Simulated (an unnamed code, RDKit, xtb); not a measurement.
**C3H11FSSi2: which of the isomers drawn lies lowest?**

Which of a sample of isomers of C3H11FSSi2 is the most stable in the gas at 298.15 K, and what are its properties? The sample is small against all isomers, and the most stable one of this formula need not be in it.

The funnel: GFN2-xTB relaxations, single points with a density functional, relaxations at PBE0-D3(BJ)/def2-SVP, harmonic vibrations (at GFN2-xTB), and a last energy at a higher level. All values are calculated.

**1. Candidates**

Isomers were taken from a list of plausible structures; this is a sample, not all of them. That gives 5 candidates.

```
label                     SMILES     spin
 c105   C[C@@H](CF)[SiH2]S[SiH3]  singlet
 c625  C[C@H](F)SC([SiH3])[SiH3]  singlet
 c653        CS[Si@H](F)CC[SiH3]  singlet
 c809      CC(C)(F)[SiH2]S[SiH3]  singlet
 c819    CS[SiH2][C@H](F)C[SiH3]  singlet
```

Candidates are built by distance geometry, with a force field where one applies, in up to four conformers (letters a to d).

**2. First filter: tight binding**

All 20 starts are relaxed the same way. One of them, c105b (taken from a list of plausible isomers, embedded by distance geometry and MMFF94), in full:

The input, start.xyz:

```xyz
18
c105b
C     -0.894223     0.667417    -2.246916
C     -1.286347     0.502538    -0.765686
C     -2.830771     0.679211    -0.606825
F     -3.103049     0.797438     0.671376
S      1.413950    -1.382667    -0.094214
Si    -0.750289    -1.176534    -0.025039
Si     1.737870    -0.274949     1.708186
H      0.199488     0.588078    -2.372762
H     -1.339698    -0.064649    -2.891516
H     -1.200746     1.643137    -2.611427
H     -0.774246     1.299729    -0.182209
H     -3.132992     1.636733    -1.037038
H     -3.382259    -0.108301    -1.107113
H     -1.334463    -2.277805    -0.856418
H     -1.216930    -1.378959     1.377390
H      3.243949    -0.121492     1.868989
H      1.169860    -1.003742     2.841357
H      1.147772     1.096802     1.545395
```

The run is started by

```bash
$ xtb start.xyz --gfn 2 --opt
```

Output, shortened:

```text
* xtb version 6.7.1
[...]
          :  # basis functions                  57          :
[...]
          :  # electrons                        44          :
[...]
          :  Hamiltonian                  GFN2-xTB          :
[...]
          :  net charge                          0          :
          :  unpaired electrons                  0          :
[...]
   *** convergence criteria satisfied after 15 iterations ***
[...]
   *** GEOMETRY OPTIMIZATION CONVERGED AFTER 33 ITERATIONS ***
[...]
   *** convergence criteria satisfied after 3 iterations ***
[...]
         ::                     SUMMARY                     ::
         :::::::::::::::::::::::::::::::::::::::::::::::::::::
         :: total energy             -23.527597549815 Eh    ::
         :: gradient norm              0.000493080914 Eh/a0 ::
         :: HOMO-LUMO gap              4.435899052108 eV    ::
         ::.................................................::
         :: SCC energy               -23.738823416317 Eh    ::
         :: -> isotropic ES            0.051831903312 Eh    ::
         :: -> anisotropic ES          0.002100823026 Eh    ::
         :: -> anisotropic XC          0.001179889195 Eh    ::
         :: -> dispersion             -0.014789069415 Eh    ::
         :: repulsion energy           0.211225866501 Eh    ::
         :: add. restraining           0.000000000000 Eh    ::
         :: total charge              -0.000000000000 e     ::
         :::::::::::::::::::::::::::::::::::::::::::::::::::::
[...]
        22        2.0000           -0.3728317             -10.1453 (HOMO)
        23                         -0.2098154              -5.7094 (LUMO)
[...]
     #   Z          covCN         q      C6AA      α(0)
     1   6 C        3.769    -0.107    22.584     6.773
     2   6 C        3.748    -0.122    22.908     6.827
     3   6 C        3.634     0.105    19.221     6.309
     4   9 F        0.784    -0.266    11.942     4.082
     5  16 S        1.750    -0.479   162.504    21.457
     6  14 Si       3.635     0.516    97.261    18.917
     7  14 Si       3.644     0.486    97.916    18.975
     8   1 H        0.925     0.047     2.352     2.398
     9   1 H        0.925     0.034     2.524     2.484
    10   1 H        0.925     0.035     2.514     2.480
    11   1 H        0.924     0.031     2.575     2.509
    12   1 H        0.924     0.046     2.373     2.409
    13   1 H        0.924     0.034     2.527     2.486
    14   1 H        0.920    -0.059     4.331     3.255
[...]
     #   Z sym  total        # sym  WBO       # sym  WBO       # sym  WBO
 ---------------------------------------------------------------------------
     1   6 C    3.995 --     2 C    1.020     9 H    0.989     8 H    0.986
                            10 H    0.983
     2   6 C    3.976 --     1 C    1.020     3 C    1.016    11 H    0.973
                             6 Si   0.842
     3   6 C    3.894 --     2 C    1.016    13 H    0.978    12 H    0.969
                             4 F    0.932
     4   9 F    0.994 --     3 C    0.932
     5  16 S    2.101 --     7 Si   0.950     6 Si   0.933
     6  14 Si   3.598 --     5 S    0.933    14 H    0.887    15 H    0.882
                             2 C    0.842
     7  14 Si   3.685 --     5 S    0.950    16 H    0.898    17 H    0.892
                            18 H    0.892
     8   1 H    0.998 --     1 C    0.986
[...]
molecular dipole:
                 x           y           z       tot (Debye)
 q only:        0.149       0.439      -0.074
   full:       -0.166       0.905      -0.150       2.370
molecular quadrupole (traceless):
[...]
          | TOTAL ENERGY              -23.527597549815 Eh   |
          | GRADIENT NORM               0.000493080914 Eh/α |
          | HOMO-LUMO GAP               4.435899052108 eV   |
           -------------------------------------------------
[...]
```

Hardware: 2 threads of Intel Xeon 6975P-C (Granite Rapids), shared host.

**3. The minima found**

20 of the 20 relaxations converged. 20 distinct structures remain:

```
label  start               SMILES after     spin  energy (kcal/mol)
c653d  drawn        CS[Si@H](F)CC[SiH3]  singlet                0.0
c653c  drawn        CS[Si@H](F)CC[SiH3]  singlet                0.4
c653a  drawn        CS[Si@H](F)CC[SiH3]  singlet                1.2
c653b  drawn        CS[Si@H](F)CC[SiH3]  singlet                1.2
c809a  drawn      CC(C)(F)[SiH2]S[SiH3]  singlet                7.9
c809b  drawn      CC(C)(F)[SiH2]S[SiH3]  singlet                7.9
c809c  drawn      CC(C)(F)[SiH2]S[SiH3]  singlet                9.0
c105b  drawn   C[C@@H](CF)[SiH2]S[SiH3]  singlet                9.3
c105a  drawn   C[C@@H](CF)[SiH2]S[SiH3]  singlet                9.4
c105c  drawn   C[C@@H](CF)[SiH2]S[SiH3]  singlet                9.9
c105d  drawn   C[C@@H](CF)[SiH2]S[SiH3]  singlet               10.1
c809d  drawn      CC(C)(F)[SiH2]S[SiH3]  singlet               10.4
c819a  drawn    CS[SiH2][C@H](F)C[SiH3]  singlet               37.5
c819d  drawn    CS[SiH2][C@H](F)C[SiH3]  singlet               38.6
c819c  drawn    CS[SiH2][C@H](F)C[SiH3]  singlet               39.1
c819b  drawn    CS[SiH2][C@H](F)C[SiH3]  singlet               39.1
c625d  drawn  C[C@H](F)SC([SiH3])[SiH3]  singlet               53.7
c625b  drawn  C[C@H](F)SC([SiH3])[SiH3]  singlet               54.4
c625c  drawn  C[C@H](F)SC([SiH3])[SiH3]  singlet               54.5
c625a  drawn  C[C@H](F)SC([SiH3])[SiH3]  singlet               54.7
```

**4. Second filter: single points**

A choice of the minima (the low ones first, few conformers of a pattern, up to a cap) and the lowest that fell apart get a single point at r2SCAN-D4/def2-SVP on the tight-binding geometry, and one at HF/STO-3G for comparison. The lowest singlets are also tried as triplets at the same geometry (label ending in t). Within 30 kcal/mol but not screened, among others: c653a, c653b, c809c, c105c, c105d, c809d. The first, c653d:

The input, input.yaml:

```yaml
crystal:
  periodic: [false, false, false]
  atoms:
    - {symbol: C, position_ang: [-2.450761, 0.313992, -3.490229]}
    - {symbol: C, position_ang: [0.113019, 0.678113, 0.429300]}
    - {symbol: C, position_ang: [-0.394029, -0.604273, 1.096859]}
    - {symbol: F, position_ang: [0.345119, -0.567889, -2.135041]}
    - {symbol: S, position_ang: [-2.402579, 0.639621, -1.698093]}
    - {symbol: Si, position_ang: [-0.283926, 0.740174, -1.417113]}
    - {symbol: Si, position_ang: [0.026847, -0.673574, 2.950054]}
    - {symbol: H, position_ang: [-2.067857, 1.175945, -4.026827]}
    - {symbol: H, position_ang: [-1.861223, -0.568158, -3.715305]}
    - {symbol: H, position_ang: [-3.490293, 0.146068, -3.748704]}
    - {symbol: H, position_ang: [0.293694, 1.827783, -2.187392]}
    - {symbol: H, position_ang: [-0.318976, 1.544338, 0.930879]}
    - {symbol: H, position_ang: [1.193648, 0.754285, 0.557132]}
    - {symbol: H, position_ang: [0.037516, -1.467791, 0.586965]}
    - {symbol: H, position_ang: [-1.475166, -0.673506, 0.960753]}
    - {symbol: H, position_ang: [1.480379, -0.580749, 3.115424]}
    - {symbol: H, position_ang: [-0.458650, -1.936497, 3.506899]}
    - {symbol: H, position_ang: [-0.608698, 0.457598, 3.629887]}
basis:
  gaussian: {orbitals: def2-SVP}
magnetization: {spin_polarized: false}
hamiltonian: {xc: r2scan, dispersion: d4}
scf: {lower_state_search: "off"}
```

The run is started by

```bash
$ dft run input.yaml --threads 2 --pin off --max-ram 5220MiB --events-out events.jsonl --progress --plain --runs-dir runs
```

Output, shortened:

```text
Warning: RAYON_NUM_THREADS=2 ignored (pool sized by the plan → 2); use --threads N
Functional definition: r2SCAN
  name "r2SCAN"
[...]
1857 factors; their error is unknown
[...]
mean field -32582.18584151 eV, -1197.3732446766 hartree, gradient 5.0e-6 eV, S^2 0.000000; 0 other end points of the search recorded, 0 dependent functions left out
reference -32582.18585481 eV, -1197.3732451653 hartree; 41, 41 occupied and 124, 124 virtual orbitals, 1857 factors
Total energy: -32582.31077881 eV, -1197.3778360378 hartree
Checks for a lower state left out: stability, starts, cluster_reference, orbital_swaps, neighbouring_geometries, increment
```

Run time: 2.3 s. Hardware: 2 threads of Intel Xeon 6975P-C (Granite Rapids), shared host; peak memory 0.23 GiB.

Relative energies in kcal/mol, each column from its lowest structure that stays in one piece:

```
 label                    SMILES     spin  GFN2-xTB  HF/STO-3G  r2SCAN-D4/def2-SVP
 c653d       CS[Si@H](F)CC[SiH3]  singlet       0.0        0.0                 0.0
 c653c       CS[Si@H](F)CC[SiH3]  singlet       0.4        2.3                 1.0
 c809a     CC(C)(F)[SiH2]S[SiH3]  singlet       7.9       10.1                24.4
 c809b     CC(C)(F)[SiH2]S[SiH3]  singlet       7.9        9.4                26.1
 c105a  C[C@@H](CF)[SiH2]S[SiH3]  singlet       9.4       10.0                28.3
 c105b  C[C@@H](CF)[SiH2]S[SiH3]  singlet       9.3       10.4                28.4
c653dt       CS[Si@H](F)CC[SiH3]  triplet         –          –               126.2
c809at     CC(C)(F)[SiH2]S[SiH3]  triplet         –          –               152.6
```

Measured from c653d, GFN2-xTB misplaces c105b by 19 kcal/mol against r2SCAN-D4/def2-SVP, so minima dropped on its energies alone could hide the lowest isomer.

**5. Relaxing the best candidates**

3 candidates are relaxed at PBE0-D3(BJ)/def2-SVP (chosen among the lowest in one piece, one conformer a pattern). The first, c653d:

Edit input.yaml of step 4 so:

```diff
@@ -22,5 +22,10 @@
 basis:
-  gaussian: {orbitals: def2-SVP}
-magnetization: {spin_polarized: false}
-hamiltonian: {xc: r2scan, dispersion: d4}
-scf: {lower_state_search: "off"}
+  gaussian:
+    orbitals: def2-SVP
+hamiltonian:
+  xc: {name: PBE0}
+  dispersion: d3bj
+scf:
+  lower_state_search: "off"
+relax:
+  f_tol: 0.006
```

The run is started by

```bash
$ dft run input.yaml --threads 2 --pin off --max-ram 5220MiB --events-out events.jsonl --progress --plain --runs-dir runs
```

Output, shortened:

```text
Warning: RAYON_NUM_THREADS=2 ignored (pool sized by the plan → 2); use --threads N
[...]
Functional definition: PBE0
  name "PBE0"
[...]
1750 factors; integrals over basis functions are off by at most 6.5e-4 eV
[...]
mean field -32570.52572839 eV, -1196.9447434229 hartree, gradient 5.6e-6 eV, S^2 0.000000; 0 other end points of the search recorded, 0 dependent functions left out
[...]
reference -32570.52576482 eV, -1196.9447447619 hartree; 41, 41 occupied and 124, 124 virtual orbitals, 1750 factors
relax step   1: F+E_penalty+E_count = -32570.96108327 eV  Δ(F+E_penalty+E_count) = +0.000e0 eV  max|allowed force component| = 9.838e-1 eV/Å  Δτ_max = 0.0000 Å  (15 SCF iters, accepted)
[...]
relax step   4: F+E_penalty+E_count = -32571.07364493 eV  Δ(F+E_penalty+E_count) = -1.971e-3 eV  max|allowed force component| = 5.152e-2 eV/Å  Δτ_max = 0.0177 Å  (19 SCF iters, accepted)
[...]
Atom 9 at    -3.527219     0.271083    -3.768215 Å, force    -0.000888     0.000026    -0.000171 eV/Å
Atom 10 at     0.253175     1.777116    -2.188744 Å, force     0.000088    -0.001074     0.001073 eV/Å
Atom 11 at    -0.386169     1.533640     0.817417 Å, force    -0.000016     0.000386     0.000272 eV/Å
Atom 12 at     1.179321     0.785157     0.509546 Å, force     0.000791    -0.000614     0.000343 eV/Å
Atom 13 at     0.104856    -1.527115     0.667248 Å, force     0.000238     0.000097     0.000612 eV/Å
Atom 14 at    -1.454240    -0.784996     0.997057 Å, force     0.000026     0.000309     0.000223 eV/Å
Atom 15 at     1.500093    -0.498264     3.176202 Å, force    -0.000035     0.000101     0.000078 eV/Å
Atom 16 at    -0.442585    -1.894729     3.617041 Å, force    -0.000197    -0.000198    -0.000152 eV/Å
Atom 17 at    -0.647863     0.529523     3.628077 Å, force    -0.000128    -0.000072    -0.000203 eV/Å
Dipole moment:    -0.049343     0.196043    -0.177750 e Å
Checks for a lower state left out: stability, starts, cluster_reference, orbital_swaps, neighbouring_geometries, increment
```

Run time: 41 s. Hardware: 2 threads of Intel Xeon 6975P-C (Granite Rapids), shared host; peak memory 0.48 GiB.

Energy change by step (eV): 0.0000, -0.0983, -0.1106, -0.1126, -0.1131, -0.1140, -0.1148, -0.1151, -0.1154, -0.1154, -0.1154, -0.1155.

After the run. Some bond lengths: C2–C3 1.535 Å, C1–S5 1.825 Å, C2–Si6 1.866 Å, F4–Si6 1.634 Å, S5–Si6 2.125 Å, C3–Si7 1.887 Å, C1–H8 1.099 Å, C1–H9 1.098 Å, C1–H10 1.098 Å, Si6–H11 1.490 Å, C2–H12 1.105 Å, C2–H13 1.105 Å, C3–H14 1.103 Å, C3–H15 1.104 Å, Si7–H16 1.497 Å, Si7–H17 1.495 Å. Some angles: C2–C3–Si7 113.5°, C3–C2–Si6 113.1°, C1–S5–Si6 99.7°, C2–Si6–F4 108.9°, C2–Si6–S5 107.9°, F4–Si6–S5 109.5°, C2–C3–H14 110.2°, C2–C3–H15 110.6°, Si7–C3–H14 108.3°, Si7–C3–H15 108.3°.

**6. After refinement**

```
label     spin  r2SCAN-D4/def2-SVP (kcal/mol)  PBE0-D3(BJ)/def2-SVP, relaxed (kcal/mol)   time
c653d  singlet                            0.0                                       0.0   41 s
c809a  singlet                           24.4                                      23.6   51 s
c105a  singlet                           28.3                                      24.3  4 min
```

c653d: Some bond lengths: C2–C3 1.535 Å, C1–S5 1.825 Å, C2–Si6 1.866 Å, F4–Si6 1.634 Å, S5–Si6 2.125 Å, C3–Si7 1.887 Å, C1–H8 1.099 Å, C1–H9 1.098 Å, C1–H10 1.098 Å, Si6–H11 1.490 Å, C2–H12 1.105 Å, C2–H13 1.105 Å, C3–H14 1.103 Å, C3–H15 1.104 Å, Si7–H16 1.497 Å, Si7–H17 1.495 Å. Some angles: C2–C3–Si7 113.5°, C3–C2–Si6 113.1°, C1–S5–Si6 99.7°, C2–Si6–F4 108.9°, C2–Si6–S5 107.9°, F4–Si6–S5 109.5°, C2–C3–H14 110.2°, C2–C3–H15 110.6°, Si7–C3–H14 108.3°, Si7–C3–H15 108.3°.

c809a: Some bond lengths: C1–C2 1.513 Å, C2–C3 1.515 Å, C2–F4 1.413 Å, C2–Si6 1.918 Å, S5–Si6 2.144 Å, S5–Si7 2.163 Å, C1–H8 1.100 Å, C1–H9 1.100 Å, C1–H10 1.102 Å, C3–H11 1.101 Å, C3–H12 1.102 Å, C3–H13 1.100 Å, Si6–H14 1.493 Å, Si6–H15 1.493 Å, Si7–H16 1.492 Å, Si7–H17 1.490 Å. Some angles: C1–C2–C3 113.0°, C1–C2–F4 107.3°, C1–C2–Si6 112.9°, C3–C2–F4 107.1°, C3–C2–Si6 111.8°, F4–C2–Si6 104.0°, C2–Si6–S5 110.4°, Si6–S5–Si7 100.9°, C2–C1–H8 110.7°, C2–C1–H9 110.9°.

c105a: Some bond lengths: C1–C2 1.527 Å, C2–C3 1.515 Å, C3–F4 1.383 Å, C2–Si6 1.901 Å, S5–Si6 2.156 Å, S5–Si7 2.158 Å, C1–H8 1.102 Å, C1–H9 1.103 Å, C1–H10 1.100 Å, C2–H11 1.106 Å, C3–H12 1.104 Å, C3–H13 1.104 Å, Si6–H14 1.491 Å, Si6–H15 1.493 Å, Si7–H16 1.491 Å, Si7–H17 1.490 Å. Some angles: C1–C2–C3 110.7°, C1–C2–Si6 111.7°, C3–C2–Si6 110.4°, C2–C3–F4 110.4°, C2–Si6–S5 110.7°, Si6–S5–Si7 102.8°, C1–C2–H11 109.7°, C3–C2–H11 108.6°, Si6–C2–H11 105.6°, C2–C1–H8 111.1°.

**7. Vibrations and thermal terms**

The lowest few in one piece go on as finalists. In this search the thermal terms come from GFN2-xTB at its own nearest minimum. The first, c653d:

The input, start.xyz:

```xyz
18
c653d
C     -2.469347     0.404069    -3.506981
C      0.091357     0.633182     0.391575
C     -0.367229    -0.638138     1.119428
F      0.470974    -0.694140    -2.102618
S     -2.373706     0.416335    -1.684881
Si    -0.271561     0.601296    -1.438473
Si     0.024286    -0.632203     2.965738
H     -2.115241     1.354636    -3.930041
H     -1.890838    -0.430973    -3.923930
H     -3.527219     0.271083    -3.768215
H      0.253175     1.777116    -2.188744
H     -0.386169     1.533640     0.817417
H      1.179321     0.785157     0.509546
H      0.104856    -1.527115     0.667248
H     -1.454240    -0.784996     0.997057
H      1.500093    -0.498264     3.176202
H     -0.442585    -1.894729     3.617041
H     -0.647863     0.529523     3.628077
```

The run is started by

```bash
$ xtb start.xyz --gfn 2 --ohess tight
```

Output, shortened:

```text
* xtb version 6.7.1
[...]
          :  # basis functions                  57          :
[...]
          :  # electrons                        44          :
[...]
          :  Hamiltonian                  GFN2-xTB          :
[...]
          :  net charge                          0          :
          :  unpaired electrons                  0          :
[...]
   *** convergence criteria satisfied after 13 iterations ***
[...]
   *** GEOMETRY OPTIMIZATION CONVERGED AFTER 21 ITERATIONS ***
[...]
   *** convergence criteria satisfied after 3 iterations ***
[...]
         ::                     SUMMARY                     ::
         :::::::::::::::::::::::::::::::::::::::::::::::::::::
         :: total energy             -23.542451322774 Eh    ::
         :: gradient norm              0.000107310345 Eh/a0 ::
         :: HOMO-LUMO gap              4.481584392106 eV    ::
         ::.................................................::
         :: SCC energy               -23.763626130648 Eh    ::
         :: -> isotropic ES            0.045760913664 Eh    ::
         :: -> anisotropic ES          0.004144363834 Eh    ::
         :: -> anisotropic XC          0.007933689969 Eh    ::
         :: -> dispersion             -0.013840502480 Eh    ::
         :: repulsion energy           0.221174807874 Eh    ::
         :: add. restraining           0.000000000000 Eh    ::
         :: total charge              -0.000000000000 e     ::
         :::::::::::::::::::::::::::::::::::::::::::::::::::::
[...]
        22        2.0000           -0.3708714             -10.0919 (HOMO)
        23                         -0.2061760              -5.6103 (LUMO)
[...]
molecular dipole:
                 x           y           z       tot (Debye)
 q only:        0.290       0.373       0.174
   full:        0.454       0.370      -0.224       1.594
molecular quadrupole (traceless):
[...]
          | TOTAL ENERGY              -23.542451322777 Eh   |
          | TOTAL ENTHALPY            -23.400589765051 Eh   |
          | TOTAL FREE ENERGY         -23.452471488367 Eh   |
          | GRADIENT NORM               0.000107248393 Eh/α |
[...]
```

Hardware: 2 threads of Intel Xeon 6975P-C (Granite Rapids), shared host.

**8. Thermal terms of the finalists**

As xtb prints them, at 298.15 K, with its own treatment of low modes:

```
label                    SMILES     spin  lowest mode (cm⁻¹)  zero-point (kcal/mol)  G − E (kcal/mol)
c653d       CS[Si@H](F)CC[SiH3]  singlet                  31                   80.8              56.5
c809a     CC(C)(F)[SiH2]S[SiH3]  singlet                  47                   79.9              56.5
c105a  C[C@@H](CF)[SiH2]S[SiH3]  singlet                  37                   80.5              57.0
```

(Continued in part 2 of 2.)
